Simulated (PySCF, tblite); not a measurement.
# C₅H₁₁B: Lewis adducts

Wanted: Lewis adducts for C₅H₁₁B (`B1CCCCC1`).

Programs: tblite 0.8.0 and PySCF 2.14.0, with routines of our own; each step states its level. All values are computed. Atoms count from 0.

## (1) The starting structure

17 atoms, charge 0, multiplicity 1; geometry from: start built from the parent or by distance geometry.

## (2) Optimising the geometry with GFN2-xTB

Job settings and geometry (Å):

```
{"job": {"kind": "relax", "xc": "GFN2-xTB", "basis": "xTB"}, "charge": 0, "multiplicity": 1}
B     -0.362900     1.562500    -0.130800
C     -1.436400     0.440100    -0.539700
C     -1.095800    -0.865300     0.258400
C      0.327700    -1.353800     0.015700
C      1.399600    -0.261300    -0.090200
C      0.981200     1.080300     0.515600
H     -0.441500     2.631500    -0.660200
H     -2.438400     0.786700    -0.258400
H     -1.360500     0.236400    -1.611100
H     -1.840200    -1.651800    -0.045800
H     -1.280100    -0.680000     1.334800
H      0.346200    -2.005300    -0.879500
H      0.586800    -2.026500     0.906300
H      1.627100    -0.097100    -1.190200
H      2.342100    -0.584700     0.368600
H      1.773700     1.845100     0.363500
H      0.857300     0.967000     1.623000
```

On the command line:

```bash
$ OMP_NUM_THREADS=1 python redox_run.py task.json out
```

One launch serves the whole session: the jobs run in the order shown.

Standard output:

```text
step      E/eV     max force
  0    -476.94616    1.762
  1    -477.11209    0.811
  2    -477.15527    0.530
  3    -477.18435    0.334
  4    -477.19406    0.205
  5    -477.19777    0.156
  6    -477.20256    0.184
  7    -477.20687    0.170
  8    -477.21023    0.135
  9    -477.21242    0.089
 10    -477.21423    0.097
 11    -477.21599    0.106
 12    -477.21762    0.093
 13    -477.21896    0.092
 14    -477.22010    0.079
 15    -477.22118    0.094
 16    -477.22217    0.070
 17    -477.22289    0.064
 18    -477.22339    0.061
 19    -477.22387    0.060
 20    -477.22447    0.069
 21    -477.22513    0.067
 22    -477.22563    0.045
 23    -477.22593    0.040
 24    -477.22621    0.046
 25    -477.22657    0.048
 26    -477.22698    0.058
 27    -477.22730    0.042
 28    -477.22750    0.031
 29    -477.22767    0.034
 30    -477.22789    0.043
 31    -477.22815    0.054
 32    -477.22844    0.047
 33    -477.22871    0.042
 34    -477.22899    0.047
 35    -477.22924    0.041
 36    -477.22946    0.032
 37    -477.22964    0.029
 38    -477.22980    0.030
 39    -477.22992    0.024
 40    -477.23001    0.019
 41    -477.23007    0.015
 42    -477.23012    0.018
 43    -477.23016    0.014
 44    -477.23019    0.014
 45    -477.23022    0.013
 46    -477.23025    0.013
 47    -477.23029    0.016
 48    -477.23033    0.017
 49    -477.23037    0.014
 50    -477.23041    0.014
 51    -477.23044    0.014
 52    -477.23049    0.016
 53    -477.23054    0.016
 54    -477.23059    0.016
 55    -477.23063    0.016
 56    -477.23068    0.015
 57    -477.23073    0.017
 58    -477.23079    0.017
 59    -477.23083    0.016
 60    -477.23087    0.017
 61    -477.23092    0.016
 62    -477.23095    0.012
 63    -477.23098    0.010
 64    -477.23100    0.009
```

Relaxation path: (not every step is listed)

```tsv
step	energy from step 0 (eV)	largest force (eV/Å)
0	0.0000	1.7616
1	-0.1659	0.8109
2	-0.2091	0.5305
3	-0.2382	0.3337
4	-0.2479	0.2050
5	-0.2516	0.1556
6	-0.2564	0.1839
7	-0.2607	0.1705
8	-0.2641	0.1353
13	-0.2728	0.0920
18	-0.2772	0.0605
23	-0.2798	0.0405
28	-0.2813	0.0311
33	-0.2825	0.0416
38	-0.2836	0.0299
43	-0.2840	0.0142
48	-0.2842	0.0166
53	-0.2844	0.0163
58	-0.2846	0.0167
59	-0.2847	0.0156
60	-0.2847	0.0175
61	-0.2848	0.0156
62	-0.2848	0.0119
63	-0.2848	0.0101
64	-0.2848	0.0092
```

Close pairs (by a distance rule), those that changed most:

```tsv
bond	before (Å)	after (Å)	change (Å)
C3–H12	1.146	1.092	-0.053
C4–H13	1.135	1.092	-0.043
C1–C2	1.567	1.531	-0.036
B0–C1	1.606	1.571	-0.035
C2–H9	1.125	1.093	-0.032
C5–H16	1.120	1.095	-0.025
B0–H6	1.195	1.171	-0.024
C5–H15	1.112	1.092	-0.020
```

The final coordinates are the input of the step that follows.

## (3) Infrared spectrum with GFN2-xTB

Job settings and geometry (Å):

```
{"job": {"kind": "ir", "xc": "GFN2-xTB", "basis": "xTB"}, "charge": 0, "multiplicity": 1}
B     -0.364758     1.578918    -0.191186
C     -1.378773     0.432309    -0.546011
C     -1.093599    -0.827584     0.276091
C      0.319862    -1.370678     0.039568
C      1.395363    -0.279932    -0.111380
C      0.976676     1.082294     0.461668
H     -0.595173     2.707941    -0.400589
H     -2.423442     0.725138    -0.416649
H     -1.273176     0.190510    -1.609062
H     -1.815305    -1.614432     0.043210
H     -1.214386    -0.580272     1.333182
H      0.318993    -1.985297    -0.863656
H      0.576604    -2.029396     0.872458
H      1.618032    -0.138275    -1.171350
H      2.318371    -0.617220     0.365740
H      1.809338     1.781809     0.359767
H      0.811378     0.968228     1.538380
```

Standard output:

```text
mode    cm-1     km/mol
  1      21.7      0.77
  2     166.0      2.55
  3     232.6      0.57
  4     378.2      1.00
  5     435.2      0.19
  6     517.8      3.73
  7     579.0      6.64
  8     774.6     46.56
  9     785.2     23.59
 10     824.2     33.75
 11     854.9      9.58
 12     878.8     22.69
 13     895.0      0.69
 14     953.6     17.81
 15     982.3     37.35
 16    1003.0     22.01
 17    1063.4      0.99
 18    1092.5      3.83
 19    1142.6     64.50
 20    1168.0     13.78
 21    1183.2      1.72
 22    1208.8     56.58
 23    1234.1      1.97
 24    1256.3      0.58
 25    1300.4     13.33
 26    1307.0     15.23
 27    1344.4      3.45
 28    1354.9      0.95
 29    1360.2      2.73
 30    1455.3      8.88
 31    1466.7      8.10
 32    1496.5      0.05
 33    1510.7      0.01
 34    1518.8      0.05
 35    2632.8    167.04
 36    2933.6      1.21
 37    2933.9     40.98
 38    2947.0      6.09
 39    2954.4     26.99
 40    2966.6     40.78
 41    2972.1      6.30
 42    2974.2     96.13
 43    2978.1    100.26
 44    2982.5    132.59
 45    2985.3     74.64
ZPE 394.805  H(298)-E 414.654  G(298)-E 315.923 kJ/mol  S 331.15 J/(mol K)
```

The strongest bands and the atoms that carry them (share of the mass-weighted mode):

```tsv
cm⁻¹	km/mol	atoms
775	46.6	C5 12 %
1143	64.5	B0 26 %, C1 11 %, H14 10 %
1209	56.6	B0 23 %, H7 20 %, H15 18 %
2633	167.0	H6 92 %
2974	96.1	H7 55 %, H12 15 %, H13 11 %
2978	100.3	H15 58 %, H11 16 %
2982	132.6	H10 40 %, H9 19 %, H12 17 %
2985	74.6	H13 27 %, H11 22 %, H14 21 %, H12 12 %
```

## (4) Geometry optimisation at PBE0-D3(BJ)/ma-def2-SVP

Settings changed since step 3:

```diff
@@ -1,2 +1,2 @@
-{"job": {"kind": "ir", "xc": "GFN2-xTB", "basis": "xTB"}, "charge": 0, "multiplicity": 1}
+{"job": {"xc": "PBE0", "basis": "ma-def2-SVP", "d3": "d3bj", "grid": 1, "kind": "geom"}, "charge": 0, "multiplicity": 1}
 B     -0.364758     1.578918    -0.191186
```

Standard output:

```text
step   0  E = -221.57490634  max force = 0.023395
step   1  E = -221.57763035  max force = 0.002146
step   2  E = -221.57770266  max force = 0.000455
step   3  E = -221.57771231  max force = 0.000268
optimisation converged
```

Run time: 36 s. Hardware: 1 thread of Intel Xeon Platinum 8488C, shared host; peak memory 0.67 GiB.

Along the way:

```tsv
step	energy from step 0 (eV)	largest force component (eV/Å)
0	0.0000	1.2030
1	-0.0741	0.1104
2	-0.0761	0.0234
3	-0.0764	0.0138
```

Distances of close pairs at the start and the end, largest changes first:

```tsv
bond	before (Å)	after (Å)	change (Å)
B0–H6	1.171	1.214	+0.043
C5–H16	1.095	1.113	+0.018
C1–H8	1.095	1.113	+0.018
C2–H10	1.092	1.104	+0.012
C4–H13	1.092	1.103	+0.011
C3–H11	1.093	1.103	+0.010
C1–H7	1.093	1.103	+0.010
C3–H12	1.092	1.102	+0.010
```

The next job starts from the end point, and lists it.

```tsv
at the end point	value
point group (found at 0.08 Å tolerance)	C1
rotational constants (GHz, main isotopes)	4.378, 4.262, 2.482
dipole moment (D)	0.54
```

## (5) Single point (C5H11B): wB97X-D3(BJ)/ma-def2-SVP

Geometry: PBE0-D3(BJ)/ma-def2-SVP.

Job settings and geometry (Å):

```
{"job": {"kind": "sp", "xc": "wB97X", "basis": "ma-def2-SVP", "d3": "d3bj", "grid": 2}, "charge": 0, "multiplicity": 1}
B     -0.351745     1.566089    -0.174200
C     -1.389948     0.443859    -0.514785
C     -1.109671    -0.835890     0.274054
C      0.308849    -1.384210     0.064518
C      1.397080    -0.306962    -0.123530
C      1.015029     1.077951     0.413969
H     -0.598166     2.740261    -0.358084
H     -2.435068     0.779676    -0.409413
H     -1.264933     0.264981    -1.605986
H     -1.842651    -1.625170     0.038994
H     -1.256372    -0.613657     1.345619
H      0.316304    -2.049147    -0.815221
H      0.562789    -2.029750     0.921170
H      1.615505    -0.197427    -1.199417
H      2.341640    -0.654441     0.325734
H      1.836014     1.802886     0.295583
H      0.834150     1.025756     1.510785
```

Standard output:

```text
coarse grid: 13336 points
cycle   1  E = -221.9405777471  dE =  8.055e-01  |g| = 2.501e-01  |ddm| = 4.416e+00
cycle   2  E = -221.9593373602  dE = -1.876e-02  |g| = 1.155e-01  |ddm| = 5.059e-01
cycle   3  E = -221.9625777601  dE = -3.240e-03  |g| = 4.242e-02  |ddm| = 2.022e-01
cycle   4  E = -221.9631034849  dE = -5.257e-04  |g| = 4.926e-03  |ddm| = 7.190e-02
cycle   5  E = -221.9631117730  dE = -8.288e-06  |g| = 1.915e-03  |ddm| = 1.525e-02
final grid: 126344 points
cycle   6  E = -221.9892619487  dE = -2.173e-05  |g| = 3.080e-03  |ddm| = 4.680e-02
cycle   7  E = -221.9892631492  dE = -1.200e-06  |g| = 2.391e-03  |ddm| = 9.268e-03
cycle   8  E = -221.9892645812  dE = -1.432e-06  |g| = 1.460e-04  |ddm| = 3.350e-03
cycle   9  E = -221.9892645921  dE = -1.092e-08  |g| = 3.858e-05  |ddm| = 6.510e-04
cycle  10  E = -221.9892645929  dE = -7.545e-10  |g| = 1.213e-05  |ddm| = 1.626e-04
converged SCF energy = -221.9892645929
```

Run time: 8.4 s. Hardware: 1 thread of Intel Xeon Platinum 8488C, shared host; peak memory 0.88 GiB.

## (6) Relaxing the molecule with GFN2-xTB

This step treats C₅H₁₂B−, `[BH2-]1CCCCC1`.

Job settings and geometry (Å):

```
{"job": {"kind": "relax", "xc": "GFN2-xTB", "basis": "xTB"}, "charge": -1, "multiplicity": 1}
B     -0.335500     1.560000    -0.179500
C     -1.400700     0.452500    -0.537800
C     -1.092200    -0.843500     0.277200
C      0.306400    -1.369600     0.043900
C      1.393900    -0.310800    -0.112200
C      1.004000     1.076200     0.405200
H     -0.597700     2.746100    -0.369100
H     -2.423600     0.788700    -0.404400
H     -1.255900     0.258100    -1.607200
H     -1.852000    -1.627800     0.044300
H     -1.263300    -0.617600     1.338700
H      0.307900    -2.055900    -0.815300
H      0.551600    -2.027400     0.937800
H      1.622900    -0.199300    -1.208300
H      2.334200    -0.637500     0.326200
H      1.829600     1.804800     0.316600
H      0.835400     1.031900     1.513800
H     -1.034200     1.722200     0.819500
```

Standard output:

```text
step      E/eV     max force
  0    -494.40208    5.295
  1    -495.13486    3.005
  2    -495.74323    2.214
  3    -496.05333    1.441
  4    -496.18145    0.789
  5    -496.24648    0.585
  6    -496.29770    0.588
  7    -496.34251    0.651
  8    -496.38454    0.674
  9    -496.41775    0.473
 10    -496.43864    0.384
 11    -496.44963    0.276
 12    -496.46141    0.333
 13    -496.47032    0.234
 14    -496.47740    0.222
 15    -496.48420    0.202
 16    -496.48976    0.205
 17    -496.49428    0.138
 18    -496.49816    0.146
 19    -496.50182    0.150
 20    -496.50617    0.217
 21    -496.51096    0.204
 22    -496.51478    0.146
 23    -496.51748    0.113
 24    -496.51944    0.116
 25    -496.52129    0.134
 26    -496.52346    0.125
 27    -496.52567    0.117
 28    -496.52773    0.123
 29    -496.52990    0.111
 30    -496.53236    0.126
 31    -496.53480    0.123
 32    -496.53708    0.119
 33    -496.53946    0.104
 34    -496.54215    0.153
 35    -496.54484    0.165
 36    -496.54678    0.110
 37    -496.54780    0.064
 38    -496.54839    0.055
 39    -496.54889    0.063
 40    -496.54933    0.056
 41    -496.54964    0.038
 42    -496.54985    0.028
 43    -496.55000    0.035
 44    -496.55014    0.036
 45    -496.55025    0.025
 46    -496.55034    0.024
 47    -496.55041    0.021
 48    -496.55049    0.024
 49    -496.55056    0.021
 50    -496.55063    0.023
 51    -496.55071    0.028
 52    -496.55080    0.021
 53    -496.55090    0.024
 54    -496.55101    0.025
 55    -496.55113    0.031
 56    -496.55126    0.032
 57    -496.55139    0.025
 58    -496.55150    0.023
 59    -496.55160    0.026
 60    -496.55167    0.026
 61    -496.55174    0.018
 62    -496.55179    0.017
 63    -496.55184    0.018
 64    -496.55188    0.022
 65    -496.55192    0.017
 66    -496.55194    0.011
 67    -496.55196    0.011
 68    -496.55198    0.013
 69    -496.55201    0.016
 70    -496.55204    0.017
 71    -496.55208    0.016
 72    -496.55211    0.015
 73    -496.55215    0.017
 74    -496.55220    0.022
 75    -496.55228    0.031
 76    -496.55238    0.036
 77    -496.55247    0.031
 78    -496.55253    0.018
 79    -496.55257    0.016
 80    -496.55260    0.018
 81    -496.55265    0.027
 82    -496.55269    0.025
 83    -496.55272    0.014
 84    -496.55274    0.006
```

The steps of the relaxation: (not every step is listed)

```tsv
step	energy from step 0 (eV)	largest force (eV/Å)
0	0.0000	5.2947
1	-0.7328	3.0048
2	-1.3411	2.2142
3	-1.6513	1.4409
4	-1.7794	0.7887
5	-1.8444	0.5852
6	-1.8956	0.5883
7	-1.9404	0.6507
8	-1.9825	0.6742
15	-2.0821	0.2018
22	-2.1127	0.1458
29	-2.1278	0.1109
36	-2.1447	0.1103
43	-2.1479	0.0351
50	-2.1486	0.0233
57	-2.1493	0.0251
64	-2.1498	0.0224
71	-2.1500	0.0164
78	-2.1504	0.0185
79	-2.1505	0.0162
80	-2.1505	0.0181
81	-2.1506	0.0268
82	-2.1506	0.0250
83	-2.1506	0.0140
84	-2.1507	0.0064
```

Distances of close pairs at the start and the end, largest changes first:

```tsv
bond	before (Å)	after (Å)	change (Å)
B0–C5	1.540	1.657	+0.118
B0–C1	1.578	1.658	+0.080
C3–H12	1.137	1.099	-0.038
C1–C2	1.562	1.524	-0.037
C4–H13	1.125	1.093	-0.032
C5–H16	1.122	1.098	-0.024
C2–C3	1.512	1.533	+0.020
C4–H14	1.088	1.104	+0.017
```

The next job starts from the end point, and lists it.

## (7) Infrared spectrum with GFN2-xTB

Job settings and geometry (Å):

```
{"job": {"kind": "ir", "xc": "GFN2-xTB", "basis": "xTB"}, "charge": -1, "multiplicity": 1}
B     -0.467566     1.660818     0.040922
C     -1.387356     0.404115    -0.526940
C     -1.105907    -0.862396     0.273176
C      0.323461    -1.367676     0.048610
C      1.321604    -0.228440    -0.183871
C      0.949214     1.017291     0.611386
H     -0.240271     2.457280    -0.862434
H     -2.460974     0.626596    -0.457692
H     -1.193481     0.191929    -1.586520
H     -1.809056    -1.678114     0.028493
H     -1.243287    -0.629441     1.332630
H      0.343324    -2.044580    -0.816359
H      0.636865    -1.959793     0.919186
H      1.324306     0.036249    -1.244758
H      2.334689    -0.594248     0.059507
H      1.777316     1.735288     0.538923
H      0.884739     0.742354     1.672330
H     -1.057025     2.243848     0.942924
```

Standard output:

```text
mode    cm-1     km/mol
  1     109.3      6.04
  2     220.4      5.62
  3     256.1      0.65
  4     385.8      0.65
  5     414.4      3.01
  6     526.9      1.37
  7     673.3      4.01
  8     743.4      1.89
  9     784.6      6.43
 10     831.8      0.95
 11     841.8      5.43
 12     890.8      0.02
 13     900.7     23.61
 14     951.9      7.09
 15    1001.5      1.04
 16    1035.4      0.26
 17    1044.6     33.86
 18    1075.9      0.79
 19    1100.2    144.97
 20    1116.9      1.33
 21    1169.5     53.58
 22    1179.4     48.74
 23    1218.4      7.38
 24    1225.7      7.47
 25    1261.1    186.22
 26    1271.0      6.89
 27    1300.1      2.70
 28    1307.5      0.96
 29    1345.0      5.73
 30    1358.8      8.23
 31    1360.6     13.33
 32    1500.3      0.70
 33    1510.7     13.94
 34    1516.6     10.50
 35    1537.3     12.52
 36    1541.8      1.31
 37    2075.3    582.70
 38    2168.0    495.13
 39    2792.0    245.99
 40    2795.4    165.27
 41    2864.8    124.98
 42    2869.5     87.00
 43    2872.0    302.04
 44    2897.3    185.58
 45    2905.2    337.13
 46    2908.0      7.61
 47    2946.8      0.69
 48    2951.4    277.09
ZPE 416.031  H(298)-E 435.094  G(298)-E 340.415 kJ/mol  S 317.56 J/(mol K)
```

Which atoms move in the most intense modes:

```tsv
cm⁻¹	km/mol	atoms
1261	186.2	H6 41 %, H17 41 %
2075	582.7	H6 47 %, H17 44 %
2168	495.1	H17 50 %, H6 46 %
2792	246.0	H9 62 %, H14 28 %
2872	302.0	H15 30 %, H16 17 %, H7 17 %
2897	185.6	H12 42 %, H11 42 %
2905	337.1	H8 37 %, H7 23 %, H16 21 %, H15 13 %
2951	277.1	H13 47 %, H10 42 %
```

## (8) Relaxing the molecule at PBE0-D3(BJ)/ma-def2-SVP

This step treats C5H12B−, `[BH2-]1CCCCC1`.

Settings changed since step 7:

```diff
@@ -1,2 +1,2 @@
-{"job": {"kind": "ir", "xc": "GFN2-xTB", "basis": "xTB"}, "charge": -1, "multiplicity": 1}
+{"job": {"xc": "PBE0", "basis": "ma-def2-SVP", "d3": "d3bj", "grid": 1, "kind": "geom"}, "charge": -1, "multiplicity": 1}
 B     -0.467566     1.660818     0.040922
```

Standard output:

```text
step   0  E = -222.20451741  max force = 0.013806
step   1  E = -222.20629688  max force = 0.003190
step   2  E = -222.20633162  max force = 0.000147
step   3  E = -222.20633099  max force = 0.000062
optimisation converged
```

Run time: 39 s. Hardware: 1 thread of Intel Xeon Platinum 8488C, shared host; peak memory 0.7 GiB.

Along the way:

```tsv
step	energy from step 0 (eV)	largest force component (eV/Å)
0	0.0000	0.7099
1	-0.0484	0.1640
2	-0.0494	0.0076
3	-0.0494	0.0032
```

Close pairs (by a distance rule), those that changed most:

```tsv
bond	before (Å)	after (Å)	change (Å)
B0–H17	1.225	1.258	+0.033
B0–H6	1.226	1.258	+0.032
C2–H10	1.093	1.106	+0.013
C4–H13	1.093	1.106	+0.013
C1–H8	1.098	1.111	+0.013
C5–H16	1.098	1.111	+0.013
C3–H12	1.099	1.107	+0.009
C3–H11	1.099	1.107	+0.009
```

The end geometry stands in the next job.

```tsv
at the end point	value
point group (found at 0.08 Å tolerance)	C2
rotational constants (GHz, main isotopes)	4.169, 4.093, 2.469
```

[end of part 1 of 4]
